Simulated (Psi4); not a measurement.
# SiHClF2 (SMILES F[SiH](F)Cl) at wB97X/6-311+G(d,p)

Aim: the vertical ionisation energy of SiHClF2 at wB97X/6-311+G**, from 2 runs. 

The calculation is run with Psi4 1.11.

2 further runs of the same task are left out: 2 set aside as unsound or not needed.

## 1. The system as given

SiHClF2: 5 atoms, total charge 0, spin state singlet. SMILES: `F[SiH](F)Cl`. The coordinates come from a PBE0-D4/def2-TZVP relaxation.

Bond lengths: F1–Si2 1.577 Å, Si2–F3 1.577 Å, Si2–Cl4 2.018 Å, Si2–H5 1.465 Å. Angles: F1–Si2–F3 107.6°, F1–Si2–Cl4 109.0°, F3–Si2–Cl4 109.0°, F1–Si2–H5 109.8°, F3–Si2–H5 109.8°, Cl4–Si2–H5 111.5°.

## 2. Energy and forces at wB97X/6-311+G(d,p)

Input file input.dat:

```
memory 1600 mb

molecule {
  0 1
  F     -0.64175099    -1.17427581     2.68360007
  Si     0.18122474    -0.00037795     0.07143165
  F     -0.06330583     2.96082289     0.29574214
  Cl    -2.18735799    -1.23966034    -2.64845116
  H      2.80548740    -0.68597058    -0.48036838
  units bohr
  symmetry c1
}

set {
  puream               true
  e_convergence        1e-09
  d_convergence        1e-08
  scf_type             pk
  dft_radial_points    99
  dft_spherical_points 590
}

E, wfn = gradient('wb97x/6-311+G**', return_wfn=True)
print_variables()
```

The run is started by

```sh
$ psi4 input.dat output.dat -n 1
```

output.dat, cut to the lines that bear on the results:

```text
[...]
  Running in c1 symmetry.
[...]
  Nuclear repulsion =  230.926516300095159
[...]
  Multiplicity = 1
[...]
  Nalpha       = 25
  Nbeta        = 25
[...]
    Number of basis functions: 110
[...]
   @RKS iter   1:  -950.08365042995069   -3.95874e-01   5.35790e-03 DIIS/ADIIS
[...]
   @RKS iter  11:  -950.18089828795280   -1.81899e-12   5.32890e-09 DIIS
[...]
    Orbital Energies [Eh]
    ---------------------
    Doubly Occupied:
       1A   -101.543208     2A    -66.233969     3A    -24.765329
       4A    -24.765322     5A     -9.579242     6A     -7.340487
       7A     -7.333712     8A     -7.333666     9A     -5.497384
      10A     -3.855383    11A     -3.854621    12A     -3.850860
      13A     -1.366862    14A     -1.346506    15A     -0.993324
      16A     -0.719739    17A     -0.641804    18A     -0.628107
      19A     -0.618783    20A     -0.579311    21A     -0.564068
      22A     -0.560903    23A     -0.500579    24A     -0.467020
      25A     -0.462887
[...]
  @RKS Final Energy:  -950.18089828795280
   => Energetics <=
    Nuclear Repulsion Energy =            230.9265163000951588
    One-Electron Energy =               -1775.4503986392765000
    Two-Electron Energy =                 647.3323195231467935
    DFT Exchange-Correlation Energy =     -52.9893354719181602
    Empirical Dispersion Energy =           0.0000000000000000
    VV10 Nonlocal Energy =                  0.0000000000000000
    Total Energy =                       -950.1808982879528003
[...]
 Multipole Moments:
 ------------------------------------------------------------------------------------
     Multipole            Electronic (a.u.)      Nuclear  (a.u.)        Total (a.u.)
 ------------------------------------------------------------------------------------
 L = 1.  Multiply by 2.5417464519 to convert [e a0] to [Debye]
 Dipole X            :         -1.5286661            2.0211936            0.4925275
 Dipole Y            :          0.5220174           -0.7283346           -0.2063172
 Dipole Z            :          0.5338811           -0.7717668           -0.2378857
 Magnitude           :                                                    0.5845851
[...]
  -Total Gradient:
     Atom            X                  Y                   Z
    ------   -----------------  -----------------  -----------------
       1        0.005032023408     0.006504383272    -0.014077020019
       2       -0.009345881725     0.009812324291     0.014743380194
       3        0.001863041576    -0.016163634405    -0.000986672858
       4        0.001024735795     0.000207213435     0.000605547031
       5        0.001328498150    -0.000275376381    -0.000161661291
[...]
```

Wall time 19 s (1 thread of Intel Xeon 6975P-C (Granite Rapids), shared host); peak memory 0.67 GiB.

## 3. The doublet cation

Input file clf2hsi.py:

```python
import psi4

psi4.set_memory(1600000000)
psi4.set_num_threads(1)
psi4.set_output_file('psi4.out', False)

m = psi4.geometry("""
1 2
F     -0.64175099    -1.17427581     2.68360007
Si     0.18122474    -0.00037795     0.07143165
F     -0.06330583     2.96082289     0.29574214
Cl    -2.18735799    -1.23966034    -2.64845116
H      2.80548740    -0.68597058    -0.48036838
units au
symmetry c1
""")

options = {'reference': 'uks', 'puream': True, 'e_convergence': 1e-09, 'd_convergence': 1e-08, 'scf_type': 'pk', 'dft_radial_points': 99, 'dft_spherical_points': 590, 'maxiter': 200}
psi4.set_options(options)

e_tot, wfn = psi4.gradient('wb97x/6-311+G**', molecule=m, return_wfn=True)
psi4.oeprop(wfn, 'MULLIKEN_CHARGES', 'WIBERG_LOWDIN_INDICES', 'QUADRUPOLE', title='WB97X')
print('gradient / Eh bohr^-1')
print(e_tot.np.round(6))
print(f'energy = {wfn.energy():.10f} Eh')
```

The run is started by

```sh
$ python clf2hsi.py
```

psi4.out, cut to the lines that bear on the results:

```text
[...]
  Running in c1 symmetry.
[...]
  Nuclear repulsion =  230.926516300095159
[...]
  Multiplicity = 2
[...]
  Nalpha       = 25
  Nbeta        = 24
[...]
    Number of basis functions: 110
[...]
   @UKS iter   1:  -949.58244107790586    1.05336e-01   5.38069e-03 DIIS/ADIIS
[...]
   @UKS iter  18:  -949.70609528586783   -7.95808e-12   3.90399e-09 DIIS
[...]
   @S^2 Observed:                7.557944157E-01
[...]
  @UKS Final Energy:  -949.70609528586783
   => Energetics <=
    Nuclear Repulsion Energy =            230.9265163000951588
    One-Electron Energy =               -1762.0996894227123448
    Two-Electron Energy =                 634.2757054222331590
    DFT Exchange-Correlation Energy =     -52.8086275854836629
    Empirical Dispersion Energy =           0.0000000000000000
    VV10 Nonlocal Energy =                  0.0000000000000000
    Total Energy =                       -949.7060952858678320
[...]
  -Total Gradient:
     Atom            X                  Y                   Z
    ------   -----------------  -----------------  -----------------
       1        0.004443870175     0.005340264001     0.008911131558
       2       -0.027796759916    -0.035286818741    -0.067828916347
       3        0.004276674767     0.004136973879     0.009606274214
       4        0.022469633411     0.016115639151     0.033350380164
       5       -0.003478275807     0.009721249012     0.015987993764
[...]
 Multipole Moments:
 ------------------------------------------------------------------------------------
     Multipole            Electronic (a.u.)      Nuclear  (a.u.)        Total (a.u.)
 ------------------------------------------------------------------------------------
 L = 1.  Multiply by 2.5417464519 to convert [e a0] to [Debye]
 Dipole X            :         -1.8872923            2.0211936            0.1339013
 Dipole Y            :         -0.1942164           -0.7283346           -0.9225510
 Dipole Z            :         -0.7933348           -0.7717668           -1.5651016
 Magnitude           :                                                    1.8216951
 L = 2.  Multiply by 1.3450342976 to convert [e a0^2] to [Debye ang]
 Quadrupole XX       :        -82.7113950           64.3256089          -18.3857861
 Quadrupole XY       :        -44.6437896           44.8942252            0.2504356
[...]
```

Standard output:

```text
gradient / Eh bohr^-1
[[ 0.004444  0.00534   0.008911]
 [-0.027797 -0.035287 -0.067829]
 [ 0.004277  0.004137  0.009606]
 [ 0.02247   0.016116  0.03335 ]
 [-0.003478  0.009721  0.015988]]
energy = -949.7060952859 Eh
```

It took 32 s on 1 thread of Intel Xeon 6975P-C (Granite Rapids), shared host; peak memory 0.67 GiB.

## 4. Results

Level: wB97X/6-311+G**.

| quantity | value |
| --- | --- |
| singlet SiHClF2: total energy | -950.18090 Eh |
| singlet SiHClF2: dipole moment | 1.49 D |
| singlet SiHClF2: HOMO energy | -12.60 eV |
| singlet SiHClF2: LUMO energy | 1.76 eV |
| singlet SiHClF2: HOMO–LUMO gap | 14.36 eV |
| singlet SiHClF2: largest force on an atom | 1.030 eV/Å |
| doublet cation: total energy | -949.70610 Eh |
| doublet cation: HOMO energy (highest over α and β) | -19.82 eV |
| doublet cation: LUMO energy (lowest over α and β) | -13.22 eV |
| doublet cation: ⟨S²⟩ | 0.756 |
| doublet cation: largest force on an atom | 4.183 eV/Å |
| vertical ionisation energy (to the doublet cation) | 12.920 eV |

Removing an electron at fixed nuclei costs 12.92 eV (298 kcal/mol). The largest force (singlet SiHClF2) is 1.03 eV/Å: the shape isn't a stationary point for this species at this level. The negative HOMO energy of the first species, 12.60 eV, lies 0.32 eV below that difference.
